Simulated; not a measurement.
**Sr3HfNb: a trial structure relaxed**

Where does Sr3HfNb go from the start given, cubic perovskite type (Pm-3m, No. 221)?

Method: DFT PBE, scalar-relativistic, plane waves, PAW.

## Step 1: The structure to begin with

It takes space group Pm-3m (No. 221, cubic). Conventional cell: a = 5.017 Å, b = 5.017 Å, c = 5.017 Å, α = 90.00°, β = 90.00°, γ = 90.00°. Sr (site symmetry 4/mmm) has 2 Nb at 2.51 Å in its first shell of neighbours. Around Hf (site symmetry m-3m) lie 12 Sr at 3.55 Å. Nb (site symmetry m-3m) is surrounded by 6 Sr at 2.51 Å.

Structure file:

```xyz
5
Lattice="5.0166 0.0000 0.0000 0.0000 5.0166 0.0000 0.0000 0.0000 5.0166" Properties=species:S:1:pos:R:3 pbc="T T T"
Sr    0.0000    2.5083    2.5083
Sr    2.5083    0.0000    2.5083
Sr    2.5083    2.5083    0.0000
Hf    0.0000    0.0000    0.0000
Nb    2.5083    2.5083    2.5083
```

## Step 2: Probe: one point at the start

Contents of input.yaml:

```yaml
crystal:
  lattice:
    - [5.0165995241, 0.0, 0.0]
    - [0.0, 5.0165995241, 0.0]
    - [0.0, 0.0, 5.0165995241]
  atoms:
    - { symbol: Sr, position: [0.0, 0.5, 0.5] }
    - { symbol: Sr, position: [0.5, 0.0, 0.5] }
    - { symbol: Sr, position: [0.5, 0.5, 0.0] }
    - { symbol: Hf, position: [0.0, 0.0, 0.0] }
    - { symbol: Nb, position: [0.5, 0.5, 0.5] }
basis:
  ecutwfc: 420
kpoints:
  mp_grid: { grid: [4, 4, 4] }
hamiltonian:
  xc: pbe
scf:
  occupations: { method: gaussian, width: 0.1 }
  lower_state_search: "off"
output:
  forces: true
  stress: true
  eigenvalues: true
```

The run is started by

```sh
$ dft run input.yaml --threads 1 --pin off --max-ram 2560MiB --backend cpu --events-out ev --progress --plain --runs-dir out
```

The log of the run (excerpt; [...] marks lines left out):

```text
Warning: RAYON_NUM_THREADS=1 ignored (pool sized by the plan → 1); use --threads N
[...]
Pseudopotentials: kind: paw
Pseudopotential: Sr, paw, valence charge 10, recommended cutoff 420 eV (normal), Sr.paw
Pseudopotential: Hf, paw, valence charge 26, recommended cutoff 420 eV (normal), Hf.paw
Pseudopotential: Nb, paw, valence charge 13, recommended cutoff 420 eV (normal), Nb.paw
Functional definition: PBE
[...]
Crystal: 5 atoms, lattice volume = 126.249 Å³
Basis set: ecut = 420 eV, 2517 PW (Γ), exchange–correlation on 72×72×72 points (8 copies of the dense FFT grid, shifted against one another)
Bands: 42, of which v1, the nominal top of the filled ones, is band 35 counted from 1 (34 counted from 0)
Symmetry: 48 space group operations
Space group: Pm-3m (ITA 221), of the structure as read, at distance tolerance 5.0e-5 Å
k-points: 10 of 64
[...]
SCF iter   1: F=—  HF=-30895.771710 eV  |F-HF|=—  |Δ(HF+E_count)|=         —  Δρ=1.46e-2  dr2=6.29e-1  ethr=1.77e-3  ⟨swp⟩=8.3  Hψ=1842  notcnv=0
[...]
SCF iter   9: F=-30895.686968 eV  HF=-30895.686968 eV  |F-HF|=7.19e-9  |Δ(HF+E_count)|=   1.78e-8  Δρ=2.29e-6  dr2=8.35e-9  ethr=1.45e-10  ⟨swp⟩=9.3  Hψ=1785  notcnv=0
[...]
SCF converged after 9 iterations
Free energy (F): -30895.686968 eV
[...]
E sigma→0 (E₀):  -30895.650868 eV
Entropy (-TS):   -0.072198 eV (-14.440 meV/atom)
Fermi energy:    13.230078 eV
[...]
--- Forces (eV/Å), atoms counted from 1 ---
  atom   1  Sr     0.00000000     0.00000000    -0.00000000
  atom   2  Sr    -0.00000000    -0.00000000     0.00000000
  atom   3  Sr    -0.00000000    -0.00000000    -0.00000000
  atom   4  Hf    -0.00000000     0.00000000     0.00000000
  atom   5  Nb     0.00000000     0.00000000     0.00000000
[...]
--- Stress (GPa, compression-positive) ---
       20.629857       0.000000       0.000000
        0.000000      20.629857       0.000000
       -0.000000       0.000000      20.629857
  P = ⅓ Tr σ = 20.6299 GPa (206.299 kbar)
--- Band table (eV; the first three rows and the last of 10) ---
[...]
```

It took 3.2 s on 1 thread of Arm Neoverse V2, shared host; peak memory 0.39 GiB.

Read-out: pressure 20.6 GPa, largest force 0.00 eV/Å, gap on this mesh none (metal). With stress or forces this large, a rough relaxation on a coarse mesh goes ahead of the careful one.

## Step 3: A loose first relaxation

input.yaml: that of step 2 with these lines changed.

```diff
@@ -24 +24,6 @@
   eigenvalues: true
+relax:
+  adjacent_minimum: "off"
+  f_tol: 0.04
+  max_steps: 70
+  cell: { stress_tol: 0.4 }
```

The run is started by

```sh
$ dft run input.yaml --threads 1 --pin off --max-ram 2560MiB --backend cpu --events-out ev --progress --plain --runs-dir out
```

The log of the run:

```text
Warning: RAYON_NUM_THREADS=1 ignored (pool sized by the plan → 1); use --threads N
Engine: dft, aarch64-unknown-linux-gnu
Pseudopotentials: kind: paw
Pseudopotential: Sr, paw, valence charge 10, recommended cutoff 420 eV (normal), Sr.paw
Pseudopotential: Hf, paw, valence charge 26, recommended cutoff 420 eV (normal), Hf.paw
Pseudopotential: Nb, paw, valence charge 13, recommended cutoff 420 eV (normal), Nb.paw
Functional definition: PBE
  parameter kappa = 0.804
  parameter beta = 0.06672455060314922
  exchange = pbe_x(kappa = kappa, mu = beta*pi^2/3)
  correlation = pbe_c(beta = beta)
Crystal: 5 atoms, lattice volume = 126.249 Å³
Basis set: ecut = 420 eV, 2517 PW (Γ), exchange–correlation on 72×72×72 points (8 copies of the dense FFT grid, shifted against one another)
Bands: 42, of which v1, the nominal top of the filled ones, is band 35 counted from 1 (34 counted from 0)
Symmetry: 48 space group operations
Space group: Pm-3m (ITA 221), of the structure as read, at distance tolerance 5.0e-5 Å
k-points: 10 of 64
Non-local potential: Sr, projectors of the file, l = 0: 3, l = 1: 2, l = 2: 2
Non-local potential: Hf, projectors of the file, l = 0: 3, l = 1: 2, l = 2: 2, l = 3: 3
Non-local potential: Nb, projectors of the file, l = 0: 3, l = 1: 2, l = 2: 2, l = 3: 1
PAW form: soft (Blöchl's): semilocal exchange-correlation on the pseudo side does not see the compensation charge
PAW one-centre angular grid: Sr, 110 points (default); XC on 64 Gauss nodes
PAW one-centre angular grid: Hf, 590 points (default); XC on 64 Gauss nodes
PAW one-centre angular grid: Nb, 590 points (default); XC on 64 Gauss nodes
Initial density: superposition of atomic densities (neutral atoms: chi_scale 0, normalization atom), corrected by the library's trained network
Initial wavefunctions: pseudopotential atomic-orbital guess
Functional: x = pbe(κ = 0.804, μ = 0.2195149727645171), c = pbe(β = 0.06672455060314922)
SCF iter   1: F=—  HF=-30895.771710 eV  |F-HF|=—  |Δ(HF+E_count)|=         —  Δρ=1.46e-2  dr2=6.29e-1  ethr=1.77e-3  ⟨swp⟩=8.3  Hψ=1842  notcnv=0
preconditioner: auto → Kerker (q_TF=auto, 2.467 Å⁻¹)  [metal: Δε(μ)=0.085 eV  Ē_g=11.931 eV  σ=0.100 eV  W_gap=0.43  n_scr=26 (ndim 8)  ℏωp=22.7 eV  f_vac=0.000  D(μ)=12.06/eV (n_scr^D=170)]
SCF iter   2: F=—  HF=-30895.712528 eV  |F-HF|=—  |Δ(HF+E_count)|=   5.92e-2  Δρ=7.36e-3  dr2=1.55e-1  ethr=9.11e-4  ⟨swp⟩=1.3  Hψ=508  notcnv=0  defer=1
SCF iter   3: F=—  HF=-30895.688252 eV  |F-HF|=—  |Δ(HF+E_count)|=   2.43e-2  Δρ=1.70e-3  dr2=6.70e-3  ethr=2.25e-4  ⟨swp⟩=2.6  Hψ=528  notcnv=0  defer=3
SCF iter   4: F=—  HF=-30895.687947 eV  |F-HF|=—  |Δ(HF+E_count)|=   3.05e-4  Δρ=1.06e-3  dr2=1.35e-3  ethr=9.71e-6  ⟨swp⟩=2.1  Hψ=758  notcnv=0  defer=3
SCF iter   5: F=—  HF=-30895.687041 eV  |F-HF|=—  |Δ(HF+E_count)|=   9.06e-4  Δρ=3.83e-4  dr2=1.86e-4  ethr=1.95e-6  ⟨swp⟩=2.0  Hψ=737  notcnv=0  defer=3
SCF iter   6: F=—  HF=-30895.687027 eV  |F-HF|=—  |Δ(HF+E_count)|=   1.39e-5  Δρ=8.59e-5  dr2=1.04e-5  ethr=2.70e-7  ⟨swp⟩=2.0  Hψ=518  notcnv=0  defer=3
SCF iter   7: F=—  HF=-30895.686968 eV  |F-HF|=—  |Δ(HF+E_count)|=   5.96e-5  Δρ=2.81e-5  dr2=1.12e-6  ethr=1.50e-8  ⟨swp⟩=2.0  Hψ=764  notcnv=0  defer=12
SCF iter   8: F=—  HF=-30895.686968 eV  |F-HF|=—  |Δ(HF+E_count)|=   5.81e-8  Δρ=8.31e-6  dr2=1.50e-7  ethr=1.63e-9  ⟨swp⟩=2.0  Hψ=748  notcnv=0  defer=12
SCF iter   9: F=-30895.686968 eV  HF=-30895.686968 eV  |F-HF|=7.19e-9  |Δ(HF+E_count)|=   1.78e-8  Δρ=2.29e-6  dr2=8.35e-9  ethr=1.45e-10  ⟨swp⟩=9.3  Hψ=1785  notcnv=0
SCF 1 converged in 9 iterations: F = -30895.686968 eV  dr2 = 8.35e-9
relax step   1: F+E_penalty+E_count = -30895.68696753 eV  Δ(F+E_penalty+E_count) = +0.000e0 eV  max|allowed force component| = 4.013e-29 eV/Å  Δτ_max = 0.0000 Å  P = +20.630 GPa  Ω = 126.249 Å³  (9 SCF iters, dr2 threshold 1.00e-7 eV, accepted)
Crystal: 5 atoms, lattice volume = 145.628 Å³
Basis set: ecut = 420 eV, 2897 PW (Γ), exchange–correlation on 72×72×72 points (8 copies of the dense FFT grid, shifted against one another)
Initial density: handed on by an earlier stage of this run
Initial wavefunctions: those handed on with the density
SCF iter   1: F=—  HF=-30897.908855 eV  |F-HF|=—  |Δ(HF+E_count)|=         —  Δρ=2.86e-2  dr2=5.63e0  ethr=3.10e-3  ⟨swp⟩=10.2  Hψ=1966  notcnv=0
preconditioner: auto → Kerker (q_TF=auto, 2.409 Å⁻¹)  [metal: Δε(μ)=0.015 eV  Ē_g=11.960 eV  σ=0.100 eV  W_gap=0.08  n_scr=32 (ndim 8)  ℏωp=21.1 eV  f_vac=0.000  D(μ)=12.22/eV (n_scr^D=146)]
SCF iter   2: F=—  HF=-30897.617563 eV  |F-HF|=—  |Δ(HF+E_count)|=   2.91e-1  Δρ=1.30e-2  dr2=1.08e0  ethr=3.10e-3  ⟨swp⟩=1.0  Hψ=500  notcnv=0  defer=4
SCF iter   3: F=—  HF=-30897.570698 eV  |F-HF|=—  |Δ(HF+E_count)|=   4.69e-2  Δρ=5.09e-3  dr2=1.15e-1  ethr=1.56e-3  ⟨swp⟩=1.7  Hψ=448  notcnv=0  defer=6
SCF iter   4: F=—  HF=-30897.562830 eV  |F-HF|=—  |Δ(HF+E_count)|=   7.87e-3  Δρ=1.73e-3  dr2=9.12e-3  ethr=1.66e-4  ⟨swp⟩=2.0  Hψ=499  notcnv=0  defer=8
SCF iter   5: F=—  HF=-30897.564584 eV  |F-HF|=—  |Δ(HF+E_count)|=   1.75e-3  Δρ=3.40e-3  dr2=6.12e-2  ethr=1.32e-5  ⟨swp⟩=2.0  Hψ=581  notcnv=0  defer=8
SCF iter   6: F=—  HF=-30897.561731 eV  |F-HF|=—  |Δ(HF+E_count)|=   2.85e-3  Δρ=3.05e-4  dr2=1.92e-4  ethr=1.32e-5  ⟨swp⟩=2.0  Hψ=470  notcnv=0  defer=8
SCF iter   7: F=—  HF=-30897.561729 eV  |F-HF|=—  |Δ(HF+E_count)|=   1.80e-6  Δρ=6.45e-5  dr2=1.04e-5  ethr=2.78e-7  ⟨swp⟩=2.0  Hψ=770  notcnv=0  defer=11
SCF iter   8: F=—  HF=-30897.561725 eV  |F-HF|=—  |Δ(HF+E_count)|=   4.48e-6  Δρ=7.49e-5  dr2=2.42e-5  ethr=1.51e-8  ⟨swp⟩=2.0  Hψ=764  notcnv=0  defer=11
SCF iter   9: F=—  HF=-30897.561724 eV  |F-HF|=—  |Δ(HF+E_count)|=   1.09e-6  Δρ=3.24e-5  dr2=4.33e-6  ethr=1.51e-8  ⟨swp⟩=1.6  Hψ=414  notcnv=0  defer=11
SCF iter  10: F=-30897.561723 eV  HF=-30897.561723 eV  |F-HF|=6.65e-8  |Δ(HF+E_count)|=   2.04e-7  Δρ=4.77e-6  dr2=7.31e-8  ethr=7.25e-10  ⟨swp⟩=9.2  Hψ=2096  notcnv=0
SCF 2 converged in 10 iterations: F = -30897.561723 eV  dr2 = 7.31e-8
relax step   2: F+E_penalty+E_count = -30897.56172323 eV  Δ(F+E_penalty+E_count) = -1.875e0 eV  max|allowed force component| = 1.118e-29 eV/Å  Δτ_max = 0.0000 Å  P = +11.150 GPa  Ω = 145.628 Å³  energy of the carried Pulay correction = -1.660e-3 eV  (10 SCF iters, dr2 threshold 5.00e-7 eV, accepted)
Crystal: 5 atoms, lattice volume = 166.894 Å³
Basis set: ecut = 420 eV, 3239 PW (Γ), exchange–correlation on 72×72×72 points (8 copies of the dense FFT grid, shifted against one another)
SCF iter   1: F=—  HF=-30898.900450 eV  |F-HF|=—  |Δ(HF+E_count)|=         —  Δρ=2.83e-2  dr2=7.20e0  ethr=3.10e-3  ⟨swp⟩=8.0  Hψ=1609  notcnv=0
preconditioner: auto → Kerker (q_TF=auto, 2.355 Å⁻¹)  [metal: Δε(μ)=0.051 eV  Ē_g=11.929 eV  σ=0.100 eV  W_gap=0.26  n_scr=32 (ndim 8)  ℏωp=19.7 eV  f_vac=0.000  D(μ)=11.93/eV (n_scr^D=122)]
SCF iter   2: F=—  HF=-30898.609284 eV  |F-HF|=—  |Δ(HF+E_count)|=   2.91e-1  Δρ=1.17e-2  dr2=1.15e0  ethr=3.10e-3  ⟨swp⟩=1.0  Hψ=500  notcnv=0
SCF iter   3: F=—  HF=-30898.570533 eV  |F-HF|=—  |Δ(HF+E_count)|=   3.88e-2  Δρ=2.93e-3  dr2=1.72e-2  ethr=1.66e-3  ⟨swp⟩=1.7  Hψ=429  notcnv=0
SCF iter   4: F=—  HF=-30898.557633 eV  |F-HF|=—  |Δ(HF+E_count)|=   1.29e-2  Δρ=2.03e-3  dr2=9.59e-3  ethr=2.49e-5  ⟨swp⟩=2.0  Hψ=721  notcnv=0  defer=2
SCF iter   5: F=—  HF=-30898.557785 eV  |F-HF|=—  |Δ(HF+E_count)|=   1.52e-4  Δρ=7.68e-4  dr2=2.51e-3  ethr=1.39e-5  ⟨swp⟩=2.1  Hψ=526  notcnv=0  defer=2
SCF iter   6: F=—  HF=-30898.557804 eV  |F-HF|=—  |Δ(HF+E_count)|=   1.84e-5  Δρ=4.97e-4  dr2=1.24e-3  ethr=3.64e-6  ⟨swp⟩=1.0  Hψ=415  notcnv=0  defer=2
SCF iter   7: F=—  HF=-30898.557766 eV  |F-HF|=—  |Δ(HF+E_count)|=   3.82e-5  Δρ=2.10e-4  dr2=1.90e-4  ethr=1.79e-6  ⟨swp⟩=1.2  Hψ=418  notcnv=0  defer=2
SCF iter   8: F=—  HF=-30898.557898 eV  |F-HF|=—  |Δ(HF+E_count)|=   1.32e-4  Δρ=5.05e-5  dr2=8.55e-6  ethr=2.75e-7  ⟨swp⟩=2.6  Hψ=714  notcnv=0  defer=4
SCF iter   9: F=—  HF=-30898.557895 eV  |F-HF|=—  |Δ(HF+E_count)|=   2.52e-6  Δρ=9.14e-6  dr2=1.07e-7  ethr=7.25e-10  ⟨swp⟩=7.2  Hψ=2445  notcnv=0
SCF iter  10: F=-30898.557895 eV  HF=-30898.557895 eV  |F-HF|=3.79e-8  |Δ(HF+E_count)|=   2.37e-7  Δρ=2.43e-6  dr2=6.96e-9  ethr=1.56e-10  ⟨swp⟩=4.1  Hψ=1429  notcnv=0
SCF 3 converged in 10 iterations: F = -30898.557895 eV  dr2 = 6.96e-9
relax step   3: F+E_penalty+E_count = -30898.55789513 eV  Δ(F+E_penalty+E_count) = -9.962e-1 eV  max|allowed force component| = 4.688e-29 eV/Å  Δτ_max = 0.0000 Å  P = +4.419 GPa  Ω = 166.894 Å³  energy of the carried Pulay correction = -3.231e-3 eV  (10 SCF iters, dr2 threshold 5.00e-7 eV, accepted)
[... 13 lines left out ...]
relax step   4: F+E_penalty+E_count = -30898.83395631 eV  Δ(F+E_penalty+E_count) = -2.761e-1 eV  max|allowed force component| = 3.597e-29 eV/Å  Δτ_max = 0.0000 Å  P = +0.844 GPa  Ω = 184.535 Å³  energy of the carried Pulay correction = -4.374e-3 eV  (9 SCF iters, dr2 threshold 5.00e-7 eV, accepted)
[... 12 lines left out ...]
relax step   5: F+E_penalty+E_count = -30898.84718031 eV  Δ(F+E_penalty+E_count) = -1.322e-2 eV  max|allowed force component| = 2.019e-29 eV/Å  Δτ_max = 0.0000 Å  P = +0.084 GPa  Ω = 189.253 Å³  energy of the carried Pulay correction = -4.659e-3 eV  (7 SCF iters, dr2 threshold 5.00e-7 eV, accepted)
[... 12 lines left out ...]
relax step   6: F+E_penalty+E_count = -30898.88260704 eV  Δ(F+E_penalty+E_count) = -3.543e-2 eV  max|allowed force component| = 9.256e-30 eV/Å  Δτ_max = 0.0000 Å  P = +0.479 GPa  Ω = 189.253 Å³  stress off target by 4.79e-1 GPa  SCF on the basis re-selected at this cell (its energy is not comparable with the rows above)  (7 SCF iters)
[... 12 lines left out ...]
relax step   7: F+E_penalty+E_count = -30898.88790803 eV  Δ(F+E_penalty+E_count) = -5.301e-3 eV  max|allowed force component| = 7.442e-30 eV/Å  Δτ_max = 0.0000 Å  P = +0.087 GPa  Ω = 192.377 Å³  energy of the carried Pulay correction = -1.605e-4 eV  (6 SCF iters, dr2 threshold 5.00e-7 eV, accepted)
iter 1 solved again at ethr=1.66e-6 eV; its pass at ethr=3.10e-3 eV (dr2=1.14e-3 eV) is discarded
SCF iter   1: F=—  HF=-30898.888065 eV  |F-HF|=—  |Δ(HF+E_count)|=         —  Δρ=2.18e-5  dr2=6.88e-7  ethr=1.66e-6  ⟨swp⟩=3.1  Hψ=2719  notcnv=0
eigensolver tolerance schedule: the retry pair's looser diagonalisation over-reported the residual by 1660.26 of it (diagonalisation noise at 7.85 of the residual, at the tolerance the schedule requests for it); recorded, not acted on — ethr = c·dr2/N_el stays at c = 1.0e-1
preconditioner: auto → Kerker (q_TF=auto, 2.300 Å⁻¹)  [metal: Δε(μ)=0.050 eV  Ē_g=11.786 eV  σ=0.100 eV  W_gap=0.27  n_scr=32 (ndim 8)  ℏωp=18.4 eV  f_vac=0.000  D(μ)=11.17/eV (n_scr^D=92)]
SCF iter   2: F=—  HF=-30898.888063 eV  |F-HF|=—  |Δ(HF+E_count)|=   2.18e-6  Δρ=1.13e-5  dr2=2.01e-7  ethr=9.96e-10  ⟨swp⟩=3.3  Hψ=1056  notcnv=0
SCF iter   3: F=—  HF=-30898.888063 eV  |F-HF|=—  |Δ(HF+E_count)|=   5.13e-7  Δρ=6.25e-6  dr2=5.33e-8  ethr=2.92e-10  ⟨swp⟩=2.0  Hψ=591  notcnv=0
SCF iter   4: F=—  HF=-30898.888063 eV  |F-HF|=—  |Δ(HF+E_count)|=   2.09e-7  Δρ=1.87e-6  dr2=9.03e-9  ethr=7.72e-11  ⟨swp⟩=2.7  Hψ=700  notcnv=0
iter 5 did not close the SCF: its close was put off for the readings that it lacked (scf_convergence_deferred on its scf_iter line)
SCF iter   5: F=-30898.888063 eV  HF=-30898.888063 eV  |F-HF|=4.27e-9  |Δ(HF+E_count)|=   3.13e-9  Δρ=8.92e-7  dr2=1.01e-9  ethr=1.31e-11  ⟨swp⟩=2.4  Hψ=599  notcnv=0
SCF iter   6: F=-30898.888063 eV  HF=-30898.888063 eV  |F-HF|=2.18e-11  |Δ(HF+E_count)|=   4.62e-9  Δρ=1.24e-7  dr2=2.96e-11  ethr=1.46e-12  ⟨swp⟩=2.7  Hψ=1447  notcnv=0
SCF 8 converged in 6 iterations: F = -30898.888063 eV  dr2 = 2.96e-11
relax step   8: F+E_penalty+E_count = -30898.88806340 eV  Δ(F+E_penalty+E_count) = -1.554e-4 eV  max|allowed force component| = 8.848e-30 eV/Å  Δτ_max = 0.0000 Å  P = +0.086 GPa  Ω = 192.377 Å³  stress off target by 8.64e-2 GPa  SCF on the basis re-selected at this cell (its energy is not comparable with the rows above)  (6 SCF iters)
basis re-selected at this cell: Δ(F+E_penalty+E_count) = -1.554e-4 eV, ΔP = -0.001 GPa vs the last step (what re-selecting the basis moved, of the pressure what is left beyond the Pulay correction that the steps carried, after the strain that the cell walked since its last selection, with what the two solves' SCF thresholds leave and, on support functions, any second-order correction that the steps lacked; it is no measure of the basis error at this ecutwfc). This SCF's stress stands 8.64e-2 GPa from its target on what of the cell is left free (relax.cell.stress_tol is 4.00e-1 GPa) and its largest allowed force component is 8.85e-30 eV/Å (relax.f_tol is 4.00e-2 eV/Å): within both
SCF converged after 6 iterations
Free energy (F): -30898.888063 eV
Harris-Foulkes:  -30898.888063 eV  (|F-HF|=2.18e-11)
Internal energy: -30898.832207 eV  (E = F + TS)
E sigma→0 (E₀):  -30898.860135 eV
Entropy (-TS):   -0.055857 eV (-11.171 meV/atom)
Fermi energy:    7.878208 eV
--- Per-component energies (eV) ---
  E_band       = -801.879999
  E_kinetic    = 1548.104791
  E_local      = -10864.435844  (includes V_loc(G=0)·N_el)
  E_nonlocal   = -513.546306
  E_hartree    = 4393.898252
  E_xc         = -987.457814
  E_vxc        = -954.591081  (∫ρ·V_xc dr)
  E_paw        = -18084.862183  (= ΣΔE_a)
  E_vpaw       = 1194.791879  (= ΣTr[D̂ρ^β])
  E_aug_tail   = 0.000003  (compensation charges beyond the density's cutoff)
  E_ewald      = -6390.533105
  E_smearing   = -0.055857  (= −TS)
  E_closure    = -0.000000  (closes the sum)
  Σ components = -30898.888063   (vs F -30898.888063, Δ=0.00e0)
--- Forces (eV/Å), atoms counted from 1 ---
  atom   1  Sr    -0.00000000    -0.00000000    -0.00000000
  atom   2  Sr    -0.00000000    -0.00000000     0.00000000
  atom   3  Sr    -0.00000000    -0.00000000     0.00000000
  atom   4  Hf    -0.00000000     0.00000000     0.00000000
  atom   5  Nb     0.00000000     0.00000000    -0.00000000
  max |Σ_I F_I| component: 1.36e-29 eV/Å
--- Stress (GPa, compression-positive) ---
        0.086412       0.000000       0.000000
        0.000000       0.086412       0.000000
        0.000000       0.000000       0.086412
  P = ⅓ Tr σ = 0.0864 GPa (0.864 kbar)
--- Band table (eV; the first three rows and the last of 10) ---
  k-point 0: bands = ["-56.0588", "-46.4357", "-27.2066", "-27.1820", "-27.1820", "-24.5958", "-24.5958", "-24.5958", "-22.6580", "-22.6580", "-22.6580", "-9.4121", "-9.4121", "-9.4121", "-9.1964", "-9.1964", "-9.1964", "-9.1760", "-9.1760", "-9.1760", "-6.0390", "-6.0293", "-6.0293", "-6.0293", "-6.0209", "-6.0209", "-6.0209", "3.8039", "6.5621", "6.5621", "6.5621", "6.6083", "6.8917", "6.8917", "7.4510", "7.4510", "8.3573", "8.3573", "8.3573", "9.2836", "9.2836", "9.2836"]
  k-point 1: bands = ["-56.0588", "-46.4356", "-27.2061", "-27.1897", "-27.1819", "-24.5958", "-24.5958", "-24.5958", "-22.6579", "-22.6579", "-22.6385", "-9.4470", "-9.4000", "-9.4000", "-9.2128", "-9.2055", "-9.2055", "-9.1985", "-9.1822", "-9.1822", "-6.0391", "-6.0293", "-6.0293", "-6.0293", "-6.0210", "-6.0209", "-6.0209", "4.1648", "6.2583", "6.6564", "6.7807", "6.7807", "7.0335", "7.3263", "7.4935", "7.7765", "8.2010", "8.2236", "8.2236", "8.8538", "9.4210", "9.4210"]
  k-point 2: bands = ["-56.0588", "-46.4356", "-27.2048", "-27.1984", "-27.1819", "-24.5958", "-24.5957", "-24.5957", "-22.6579", "-22.6579", "-22.6190", "-9.4902", "-9.3858", "-9.3858", "-9.2404", "-9.2203", "-9.2203", "-9.2005", "-9.1848", "-9.1848", "-6.0391", "-6.0294", "-6.0293", "-6.0293", "-6.0211", "-6.0209", "-6.0209", "4.9007", "5.3956", "6.7720", "7.0869", "7.0869", "7.1642", "7.5740", "7.8593", "7.9737", "7.9737", "8.0240", "8.3233", "8.8845", "9.9516", "9.9516"]
  k-point 9: bands = ["-56.0588", "-46.4355", "-27.2047", "-27.2047", "-27.2047", "-24.5959", "-24.5959", "-24.5959", "-22.6187", "-22.6187", "-22.6187", "-9.6570", "-9.4031", "-9.4031", "-9.3258", "-9.3258", "-9.3258", "-9.1191", "-9.1191", "-9.1191", "-6.0390", "-6.0293", "-6.0293", "-6.0293", "-6.0210", "-6.0210", "-6.0210", "5.5585", "6.8556", "6.8556", "6.8556", "7.4344", "7.4344", "7.4344", "8.4359", "8.4800", "8.4800", "9.0194", "9.0194", "9.3464", "9.3464", "9.3464"]
--- Relaxed structure (6 steps of the walk, 6 accepted, 2 SCFs on fresh bases) ---
  F+E_penalty+E_count = -30898.88806340 eV   max|allowed force component| = 8.848e-30 eV/Å   (the final SCF, on the basis selected at the relaxed cell)
  cell:  # Å, volume = 192.3770 Å³
    - [5.772771220420079, -2.6983080991675335e-33, 8.9876730738071e-34]
    - [5.005411678381409e-33, 5.772771220420078, 2.5679065925163143e-34]
    - [2.9530925813937618e-33, 2.5679065925163143e-34, 5.772771220420079]
  atoms:
    - { symbol: Sr, position: [8.638007386795717e-36, 0.5, 0.5] }
    - { symbol: Sr, position: [0.5, -1.579635610100854e-36, 0.5] }
    - { symbol: Sr, position: [0.5, 0.5, 5.6986854297575196e-37] }
    - { symbol: Hf, position: [-1.21571955821424e-35, -2.2044914686504157e-36, -1.829577953623992e-36] }
    - { symbol: Nb, position: [0.5, 0.5, 0.5] }
```

Run time: 31 s. Hardware: 1 thread of Arm Neoverse V2, shared host; peak memory 0.46 GiB.

Relaxation path:

```
step  energy from step 1 (eV/cell)  largest force component (eV/Å)  pressure (GPa)  volume (Å³)
   1                        0.0000                          0.0000           20.63       126.25
   2                       -1.8748                          0.0000           11.15       145.63
   3                       -2.8709                          0.0000            4.42       166.89
   4                       -3.1470                          0.0000            0.84       184.53
   5                       -3.1602                          0.0000            0.08       189.25
   6                       -3.1956                          0.0000            0.48       189.25
   7                       -3.2009                          0.0000            0.09       192.38
   8                       -3.2011                          0.0000            0.09       192.38
```

Step 1 is the start. Steps 6, 8 each repeat the geometry before them on a plane-wave basis chosen anew, so the energy can jump there without any move.

|  | before | after | change |
| --- | --- | --- | --- |
| a (Å) | 5.017 | 5.773 | +15.1 % |
| b (Å) | 5.017 | 5.773 | +15.1 % |
| c (Å) | 5.017 | 5.773 | +15.1 % |
| volume (Å³/atom) | 25.25 | 38.48 | +52.4 % |
| shortest distance (Å) | 2.508 | 2.886 | +15.1 % |
| space group (0.01 Å) | Pm-3m | Pm-3m | same |

Forces and stress were held to the start's 48 operations: a distortion of lower symmetry was not tested.

[end of part 1 of 2]
